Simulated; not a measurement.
# BaB: one candidate of a structure search, part 2 of 2

The task: take a trial cell of BaB to zero force and stress.

DFT PBE, scalar-relativistic, plane waves, PAW. Earlier steps stand in the parts before.

**4. Relaxation on the finer mesh**

The end of the coarse run is made exact in the group found at a tolerance of 0.06 Å and reduced to its primitive cell.

input.yaml reads:

```yaml
crystal:
  lattice:
    - [2.5311458552, 1.4613577409, 5.5778895495]
    - [-2.5311458552, 1.4613577409, 5.5778895495]
    - [0.0, -2.9227154817, 5.5778895495]
  atoms:
    - { symbol: Ba, position: [0.7516502451, 0.7516502451, 0.7516502451] }
    - { symbol: Ba, position: [0.2483497549, 0.2483497549, 0.2483497549] }
    - { symbol: B, position: [0.9538240728, 0.9538240728, 0.9538240728] }
    - { symbol: B, position: [0.0461759272, 0.0461759272, 0.0461759272] }
basis:
  ecutwfc: 420
kpoints:
  mp_grid: { grid: [12, 12, 12] }
hamiltonian:
  xc: pbe
scf:
  occupations: { method: gaussian, width: 0.02 }
output:
  forces: true
  stress: true
  eigenvalues: true
relax:
  adjacent_minimum: "off"
  f_tol: 0.01
  max_steps: 80
  cell: { stress_tol: 0.05 }
```

Run with:

```bash
> dft run input.yaml --threads 1 --pin off --max-ram 2560MiB --backend cpu --events-out ev --progress --plain --runs-dir out
```

The log of the run:

```text
Warning: RAYON_NUM_THREADS=1 ignored (pool sized by the plan → 1); use --threads N
Engine: dft, x86_64-unknown-linux-gnu
Pseudopotentials: kind: paw
Pseudopotential: Ba, paw, valence charge 10, recommended cutoff 420 eV (normal), Ba.paw
Pseudopotential: B, paw, valence charge 3, recommended cutoff 420 eV (normal), B.paw
Functional definition: PBE
  parameter kappa = 0.804
  parameter beta = 0.06672455060314922
  exchange = pbe_x(kappa = kappa, mu = beta*pi^2/3)
  correlation = pbe_c(beta = beta)
Crystal: 4 atoms, lattice volume = 123.793 Å³
Basis set: ecut = 420 eV, 2455 PW (Γ), exchange–correlation on 90×90×90 points (8 copies of the dense FFT grid, shifted against one another)
Bands: 17, of which v1, the nominal top of the filled ones, is band 13 counted from 1 (12 counted from 0)
Symmetry: 12 space group operations
Space group: R-3m (ITA 166), of the structure as read, at distance tolerance 5.0e-5 Å
k-points: 189 of 1728
Non-local potential: Ba, projectors of the file, l = 0: 3, l = 1: 2, l = 2: 2, l = 3: 2
Non-local potential: B, projectors of the file, l = 0: 2, l = 1: 2, l = 2: 1
PAW form: soft (Blöchl's): semilocal exchange-correlation on the pseudo side does not see the compensation charge
PAW one-centre angular grid: Ba, 194 points (default); XC on 64 Gauss nodes
PAW one-centre angular grid: B, 110 points (default); XC on 64 Gauss nodes
Initial density: superposition of atomic densities (neutral atoms: chi_scale 0, normalization atom), corrected by the library's trained network
Initial wavefunctions: pseudopotential atomic-orbital guess
Functional: x = pbe(κ = 0.804, μ = 0.2195149727645171), c = pbe(β = 0.06672455060314922)
SCF iter   1: F=—  HF=-12209.833083 eV  |F-HF|=—  |Δ(HF+E_count)|=         —  Δρ=4.88e-3  dr2=9.33e-2  ethr=1.77e-3  ⟨swp⟩=7.5  Hψ=20271  notcnv=0
preconditioner: auto → Resta (q_TF=auto, 2.103 Å⁻¹)  ε∞=3.4  [insulator: Δε(μ)=0.578 eV  Ē_g=10.127 eV  σ=0.020 eV  W_gap=1.00  n_scr=20 (ndim 8)  ℏωp=15.7 eV  f_vac=0.000  D(μ)=0.00/eV (n_scr^D=0)  ε∞_Penn≈3.4]
SCF iter   2: F=—  HF=-12209.821940 eV  |F-HF|=—  |Δ(HF+E_count)|=   1.11e-2  Δρ=2.27e-3  dr2=1.36e-2  ethr=3.59e-4  ⟨swp⟩=2.3  Hψ=6052  notcnv=0
SCF iter   3: F=—  HF=-12209.823515 eV  |F-HF|=—  |Δ(HF+E_count)|=   1.58e-3  Δρ=1.27e-3  dr2=5.48e-3  ethr=5.21e-5  ⟨swp⟩=2.0  Hψ=3973  notcnv=0
SCF iter   4: F=—  HF=-12209.825304 eV  |F-HF|=—  |Δ(HF+E_count)|=   1.79e-3  Δρ=2.47e-4  dr2=1.57e-4  ethr=2.11e-5  ⟨swp⟩=2.6  Hψ=4983  notcnv=0
SCF iter   5: F=—  HF=-12209.825527 eV  |F-HF|=—  |Δ(HF+E_count)|=   2.23e-4  Δρ=5.40e-5  dr2=5.22e-6  ethr=6.03e-7  ⟨swp⟩=2.5  Hψ=5419  notcnv=0
SCF iter   6: F=—  HF=-12209.825506 eV  |F-HF|=—  |Δ(HF+E_count)|=   2.15e-5  Δρ=1.13e-5  dr2=2.42e-7  ethr=2.01e-8  ⟨swp⟩=2.0  Hψ=5275  notcnv=0
SCF iter   7: F=-12209.825507 eV  HF=-12209.825507 eV  |F-HF|=2.79e-8  |Δ(HF+E_count)|=   7.52e-7  Δρ=3.07e-6  dr2=2.32e-8  ethr=3.85e-10  ⟨swp⟩=7.0  Hψ=17442  notcnv=0
SCF 1 converged in 7 iterations: F = -12209.825507 eV  dr2 = 2.32e-8
relax step   1: F+E_penalty+E_count = -12209.82550655 eV  Δ(F+E_penalty+E_count) = +0.000e0 eV  max|allowed force component| = 1.062e-2 eV/Å  Δτ_max = 0.0000 Å  P = +0.001 GPa  Ω = 123.793 Å³  (7 SCF iters, dr2 threshold 1.00e-7 eV, accepted)
Crystal: 4 atoms, lattice volume = 123.788 Å³
Initial density: handed on by an earlier stage of this run
Initial wavefunctions: those handed on with the density
iter 1 solved again at ethr=2.33e-7 eV; its pass at ethr=3.10e-3 eV (dr2=6.06e-5 eV) is discarded
SCF iter   1: F=—  HF=-12209.825505 eV  |F-HF|=—  |Δ(HF+E_count)|=         —  Δρ=1.68e-4  dr2=8.75e-5  ethr=2.33e-7  ⟨swp⟩=2.9  Hψ=21756  notcnv=0
preconditioner: auto → Resta (q_TF=auto, 2.103 Å⁻¹)  ε∞=3.4  [insulator: Δε(μ)=0.509 eV  Ē_g=10.101 eV  σ=0.020 eV  W_gap=1.00  n_scr=20 (ndim 8)  ℏωp=15.7 eV  f_vac=0.024  D(μ)=0.00/eV (n_scr^D=0)  ε∞_Penn≈3.4]
SCF iter   2: F=—  HF=-12209.825488 eV  |F-HF|=—  |Δ(HF+E_count)|=   1.73e-5  Δρ=8.84e-5  dr2=1.49e-5  ethr=2.33e-7  ⟨swp⟩=2.0  Hψ=3991  notcnv=0
SCF iter   3: F=—  HF=-12209.825484 eV  |F-HF|=—  |Δ(HF+E_count)|=   3.95e-6  Δρ=2.09e-5  dr2=1.19e-6  ethr=5.74e-8  ⟨swp⟩=2.0  Hψ=4189  notcnv=0
SCF iter   4: F=—  HF=-12209.825452 eV  |F-HF|=—  |Δ(HF+E_count)|=   3.12e-5  Δρ=5.32e-6  dr2=3.05e-8  ethr=4.56e-9  ⟨swp⟩=2.0  Hψ=3978  notcnv=0
SCF iter   5: F=-12209.825452 eV  HF=-12209.825452 eV  |F-HF|=6.08e-9  |Δ(HF+E_count)|=   5.07e-8  Δρ=1.36e-6  dr2=3.41e-9  ethr=2.71e-11  ⟨swp⟩=6.1  Hψ=16634  notcnv=0
SCF 2 converged in 5 iterations: F = -12209.825452 eV  dr2 = 3.41e-9
relax step   2: F+E_penalty+E_count = -12209.82545245 eV  Δ(F+E_penalty+E_count) = +5.410e-5 eV  max|allowed force component| = 1.813e-2 eV/Å  Δτ_max = 0.0048 Å  P = +0.007 GPa  Ω = 123.788 Å³  energy of the carried Pulay correction = +1.010e-6 eV  (5 SCF iters, dr2 threshold 7.05e-9 eV, rejected (line search))
Crystal: 4 atoms, lattice volume = 123.785 Å³
iter 1 solved again at ethr=1.48e-7 eV; its pass at ethr=3.10e-3 eV (dr2=3.84e-5 eV) is discarded
SCF iter   1: F=—  HF=-12209.825570 eV  |F-HF|=—  |Δ(HF+E_count)|=         —  Δρ=1.31e-4  dr2=5.49e-5  ethr=1.48e-7  ⟨swp⟩=2.2  Hψ=20324  notcnv=0
preconditioner: auto → Resta (q_TF=auto, 2.103 Å⁻¹)  ε∞=3.4  [insulator: Δε(μ)=0.506 eV  Ē_g=10.098 eV  σ=0.020 eV  W_gap=1.00  n_scr=20 (ndim 8)  ℏωp=15.7 eV  f_vac=0.023  D(μ)=0.00/eV (n_scr^D=0)  ε∞_Penn≈3.4]
SCF iter   2: F=—  HF=-12209.825557 eV  |F-HF|=—  |Δ(HF+E_count)|=   1.25e-5  Δρ=6.81e-5  dr2=9.60e-6  ethr=1.48e-7  ⟨swp⟩=2.0  Hψ=3965  notcnv=0
SCF iter   3: F=—  HF=-12209.825556 eV  |F-HF|=—  |Δ(HF+E_count)|=   1.20e-6  Δρ=1.75e-5  dr2=5.45e-7  ethr=3.69e-8  ⟨swp⟩=2.6  Hψ=5141  notcnv=0
SCF iter   4: F=—  HF=-12209.825526 eV  |F-HF|=—  |Δ(HF+E_count)|=   3.05e-5  Δρ=5.70e-6  dr2=3.01e-8  ethr=2.10e-9  ⟨swp⟩=2.0  Hψ=3973  notcnv=0
SCF iter   5: F=—  HF=-12209.825526 eV  |F-HF|=—  |Δ(HF+E_count)|=   4.83e-8  Δρ=1.03e-6  dr2=2.01e-9  ethr=1.16e-10  ⟨swp⟩=2.0  Hψ=5292  notcnv=0
SCF iter   6: F=—  HF=-12209.825526 eV  |F-HF|=—  |Δ(HF+E_count)|=   6.70e-9  Δρ=3.08e-7  dr2=4.32e-10  ethr=7.73e-12  ⟨swp⟩=2.0  Hψ=5292  notcnv=0
SCF iter   7: F=-12209.825526 eV  HF=-12209.825526 eV  |F-HF|=7.28e-12  |Δ(HF+E_count)|=  8.73e-11  Δρ=6.60e-8  dr2=9.51e-12  ethr=1.00e-12  ⟨swp⟩=3.7  Hψ=14386  notcnv=0
SCF 3 converged in 7 iterations: F = -12209.825526 eV  dr2 = 9.51e-12
relax step   3: F+E_penalty+E_count = -12209.82552585 eV  Δ(F+E_penalty+E_count) = -1.929e-5 eV  max|allowed force component| = 3.321e-3 eV/Å  Δτ_max = 0.0010 Å  P = +0.002 GPa  Ω = 123.785 Å³  energy of the carried Pulay correction = +1.736e-6 eV  (7 SCF iters, accepted)
Initial wavefunctions: pseudopotential atomic-orbital guess (no wavefunctions were taken with the density)
iter 1 solved again at ethr=6.18e-7 eV; its pass at ethr=3.10e-3 eV (dr2=1.61e-4 eV) is discarded
SCF iter   1: F=—  HF=-12209.825559 eV  |F-HF|=—  |Δ(HF+E_count)|=         —  Δρ=8.62e-7  dr2=4.59e-10  ethr=6.18e-7  ⟨swp⟩=3.3  Hψ=29555  notcnv=0
eigensolver tolerance schedule: the retry pair's looser diagonalisation over-reported the residual by 349900.40 of it (diagonalisation noise at an unbounded share of the residual, at the tolerance the schedule requests for it); recorded, not acted on — ethr = c·dr2/N_el stays at c = 1.0e-1
preconditioner: auto → Resta (q_TF=auto, 2.103 Å⁻¹)  ε∞=3.4  [insulator: Δε(μ)=0.507 eV  Ē_g=10.099 eV  σ=0.020 eV  W_gap=1.00  n_scr=20 (ndim 8)  ℏωp=15.7 eV  f_vac=0.023  D(μ)=0.00/eV (n_scr^D=0)  ε∞_Penn≈3.4]
SCF iter   2: F=—  HF=-12209.825528 eV  |F-HF|=—  |Δ(HF+E_count)|=   3.17e-5  Δρ=4.51e-7  dr2=1.45e-10  ethr=1.77e-12  ⟨swp⟩=4.0  Hψ=10110  notcnv=0
SCF iter   3: F=—  HF=-12209.825528 eV  |F-HF|=—  |Δ(HF+E_count)|=  6.18e-11  Δρ=3.11e-7  dr2=4.38e-11  ethr=1.00e-12  ⟨swp⟩=1.0  Hψ=3213  notcnv=0
SCF iter   4: F=-12209.825528 eV  HF=-12209.825528 eV  |F-HF|=5.46e-12  |Δ(HF+E_count)|=  8.73e-11  Δρ=7.87e-8  dr2=5.17e-12  ethr=1.00e-12  ⟨swp⟩=5.4  Hψ=14096  notcnv=0
SCF 4 converged in 4 iterations: F = -12209.825528 eV  dr2 = 5.17e-12
relax step   4: F+E_penalty+E_count = -12209.82552757 eV  Δ(F+E_penalty+E_count) = -1.721e-6 eV  max|allowed force component| = 3.340e-3 eV/Å  Δτ_max = 0.0000 Å  P = +0.002 GPa  Ω = 123.785 Å³  stress off target by 2.46e-2 GPa  SCF on the basis re-selected at this cell (its energy is not comparable with the rows above)  (4 SCF iters)
basis re-selected at this cell: Δ(F+E_penalty+E_count) = -1.721e-6 eV, ΔP = +0.000 GPa vs the last step (what re-selecting the basis moved, of the pressure what is left beyond the Pulay correction that the steps carried, after the strain that the cell walked since its last selection, with what the two solves' SCF thresholds leave and, on support functions, any second-order correction that the steps lacked; it is no measure of the basis error at this ecutwfc). This SCF's stress stands 2.46e-2 GPa from its target on what of the cell is left free (relax.cell.stress_tol is 5.00e-2 GPa) and its largest allowed force component is 3.34e-3 eV/Å (relax.f_tol is 1.00e-2 eV/Å): within both
SCF converged after 4 iterations
Free energy (F): -12209.825528 eV
Harris-Foulkes:  -12209.825528 eV  (|F-HF|=5.46e-12)
Internal energy: -12209.825528 eV  (E = F + TS)
E sigma→0 (E₀):  -12209.825528 eV
Fermi energy:    6.574262 eV
--- Per-component energies (eV) ---
  E_band       = -122.284219
  E_kinetic    = 425.188966
  E_local      = -753.797896  (includes V_loc(G=0)·N_el)
  E_nonlocal   = 139.917683
  E_hartree    = 243.394682
  E_xc         = -397.396168
  E_vxc        = -343.481931  (∫ρ·V_xc dr)
  E_paw        = -10608.860438  (= ΣΔE_a)
  E_vpaw       = -76.900403  (= ΣTr[D̂ρ^β])
  E_aug_tail   = -0.000008  (compensation charges beyond the density's cutoff)
  E_ewald      = -1258.272348
  E_smearing   = -0.000000  (= −TS)
  E_closure    = 0.000000  (closes the sum)
  Σ components = -12209.825528   (vs F -12209.825528, Δ=0.00e0)
--- Forces (eV/Å), atoms counted from 1 ---
  atom   1  Ba    -0.00000000     0.00000000     0.00106502
  atom   2  Ba     0.00000000    -0.00000000    -0.00106502
  atom   3  B     -0.00000000    -0.00000000    -0.00334006
  atom   4  B      0.00000000     0.00000000     0.00334006
  max |Σ_I F_I| component: 4.16e-17 eV/Å
--- Stress (GPa, compression-positive) ---
       -0.008622       0.000000       0.000000
        0.000000      -0.008622       0.000000
        0.000000       0.000000       0.024648
  P = ⅓ Tr σ = 0.0025 GPa (0.025 kbar)
--- Band table (eV; the first three rows and the last of 189) ---
  k-point 0: bands = ["-21.3133", "-21.1712", "-6.9074", "-6.5994", "-6.5994", "-6.3005", "-6.3005", "-6.1664", "-0.7470", "3.5056", "5.1331", "5.1331", "5.3253", "7.4242", "7.4242", "9.2788", "10.3067"]
  k-point 1: bands = ["-21.3105", "-21.1732", "-6.8948", "-6.6054", "-6.5973", "-6.3216", "-6.3087", "-6.1793", "-0.7168", "3.5506", "4.9476", "5.1737", "5.5775", "7.4147", "7.4883", "9.2563", "9.9148"]
  k-point 2: bands = ["-21.3023", "-21.1792", "-6.8580", "-6.6214", "-6.5905", "-6.3781", "-6.3319", "-6.2169", "-0.6383", "3.6769", "4.8115", "5.2884", "5.8908", "7.4022", "7.6767", "8.9670", "9.8248"]
  k-point 188: bands = ["-21.2503", "-21.2352", "-6.5872", "-6.5695", "-6.4815", "-6.4815", "-6.4310", "-6.4310", "-0.5257", "3.5152", "5.4659", "5.4659", "5.9437", "7.7855", "7.7855", "8.8558", "9.1975"]
--- Relaxed structure (3 steps of the walk, 2 accepted, 1 SCFs on fresh bases) ---
  F+E_penalty+E_count = -12209.82552757 eV   max|allowed force component| = 3.340e-3 eV/Å   (the final SCF, on the basis selected at the relaxed cell)
  cell:  # Å, volume = 123.7847 Å³
    - [2.5305373827775153, 1.461006439157683, 5.580214467629446]
    - [-2.5305373827775153, 1.461006439157683, 5.580214467629446]
    - [3.6416300180290834e-20, -2.9220128782653454, 5.580214467642544]
  atoms:
    - { symbol: Ba, position: [0.7515889450224476, 0.7515889450224476, 0.7515889450224476] }
    - { symbol: Ba, position: [0.24841105497755234, 0.24841105497755234, 0.24841105497755234] }
    - { symbol: B, position: [0.9538355825609424, 0.9538355825609424, 0.9538355825609424] }
    - { symbol: B, position: [0.04616441743905773, 0.04616441743905773, 0.04616441743905773] }
```

Run time: 53 s. Hardware: 1 thread of Intel Xeon Platinum 8488C (Sapphire Rapids), shared host; peak memory 0.73 GiB.

Relaxation path:

| step | energy from step 1 (eV/cell) | largest force component (eV/Å) | pressure (GPa) | volume (Å³) |
| --- | --- | --- | --- | --- |
| 1 | 0.0000 | 0.0106 | 0.00 | 123.79 |
| 2 | 0.0001 | 0.0181 | 0.01 | 123.79 |
| 3 | 0.0000 | 0.0033 | 0.00 | 123.78 |
| 4 | 0.0000 | 0.0033 | 0.00 | 123.78 |

Step 1 is the start. Step 4 repeats the geometry before it on a plane-wave basis chosen anew for that cell, so its energy need not be comparable with the rows above. Step 2 was tried and not accepted.

Lengths and angles in the start's conventional setting:

|  | before | after | change |
| --- | --- | --- | --- |
| a (Å) | 5.062 | 5.061 | 0.0 % |
| b (Å) | 5.062 | 5.061 | 0.0 % |
| c (Å) | 16.734 | 16.741 | 0.0 % |
| volume (Å³/atom) | 30.95 | 30.95 | 0.0 % |
| shortest distance (Å) | 1.545 | 1.546 | 0.0 % |
| space group (0.01 Å) | R-3m | R-3m | same |

The run keeps the 12 symmetry operations of the start, so it could not have lowered the symmetry.

**5. Changing settings: mixing.algorithm broyden, mixing.beta 0.1, chi_scale 0.1**

input.yaml reads:

```yaml
crystal:
  lattice:
    - [2.5305373828, 1.4610064392, 5.5802144676]
    - [-2.5305373828, 1.4610064392, 5.5802144676]
    - [0.0, -2.9220128783, 5.5802144676]
  atoms:
    - { symbol: Ba, position: [0.751588945, 0.751588945, 0.751588945] }
    - { symbol: Ba, position: [0.248411055, 0.248411055, 0.248411055] }
    - { symbol: B, position: [0.9538355826, 0.9538355826, 0.9538355826] }
    - { symbol: B, position: [0.0461644174, 0.0461644174, 0.0461644174] }
basis:
  ecutwfc: 420
kpoints:
  mp_grid: { grid: [12, 12, 12] }
hamiltonian:
  xc: pbe
scf:
  occupations: { method: gaussian, width: 0.02 }
  mixing: { algorithm: broyden, beta: 0.1 }
  initial_density: { chi_scale: 0.1 }
output:
  forces: true
  eigenvalues: true
  stress: true
```

Run with:

```bash
> dft run input.yaml --threads 1 --pin off --max-ram 2560MiB --backend cpu --events-out ev --progress --plain --runs-dir out
```

The log of the run, cut to the lines that bear on the results:

```text
Warning: RAYON_NUM_THREADS=1 ignored (pool sized by the plan → 1); use --threads N
[...]
[... 4 set-up lines as earlier in the session ...]
[...]
Crystal: 4 atoms, lattice volume = 123.785 Å³
[...]
  atom   4  B      0.00000000     0.00000000     0.00332097
[...]
--- Stress (GPa, compression-positive) ---
       -0.008573       0.000000       0.000000
        0.000000      -0.008573       0.000000
        0.000000       0.000000       0.024626
  P = ⅓ Tr σ = 0.0025 GPa (0.025 kbar)
--- Band table (eV; the first three rows and the last of 189) ---
  k-point 0: bands = ["-21.3134", "-21.1713", "-6.9075", "-6.5995", "-6.5995", "-6.3007", "-6.3007", "-6.1665", "-0.7471", "3.5056", "5.1330", "5.1330", "5.3252", "7.4242", "7.4242", "9.2787", "10.3066"]
[...]
```

It took 20 s on 1 thread of Intel Xeon Platinum 8488C (Sapphire Rapids), shared host; peak memory 0.66 GiB.

| run | ending | energy change | pressure (GPa) | gap (eV) | force (eV/Å) | cycles | time |
| --- | --- | --- | --- | --- | --- | --- | --- |
| step 4 | converged | 0 | 0.0 | 0.51 | 0.00 | - | 53 s |
| variant | converged | 0.0 meV/atom | 0.0 | 0.51 | 0.00 | 15 | 20 s |

The changed mixing and start doesn't alter the result here (within 0.5 meV/atom).

**6. What came out**

This closing draws on all 2 parts. Changes of volume or cell count from the first structure of part 1.

```
                              quantity                                                                        value
symmetry at the end (tolerance 0.02 Å)                                                   space group R-3m (No. 166)
                     conventional cell  a = 5.061 Å, b = 5.061 Å, c = 16.741 Å, α = 90.00°, β = 90.00°, γ = 120.00°
                                volume                                                                30.95 Å³/atom
              energy over the elements                                                                +0.27 eV/atom
                       gap on the mesh                                                                      0.51 eV
```

**Reading.** The space group R-3m (No. 166) is kept, and the volume per atom grows by 40.8 % from the first guess. With a positive formation energy it can't be a ground state. No finished test with a distortion of lower symmetry is shown, so the end may be a saddle point. Where forces pass 15 eV/Å atoms stand far too close, the PAW spheres overlap strongly and those numbers are rough.
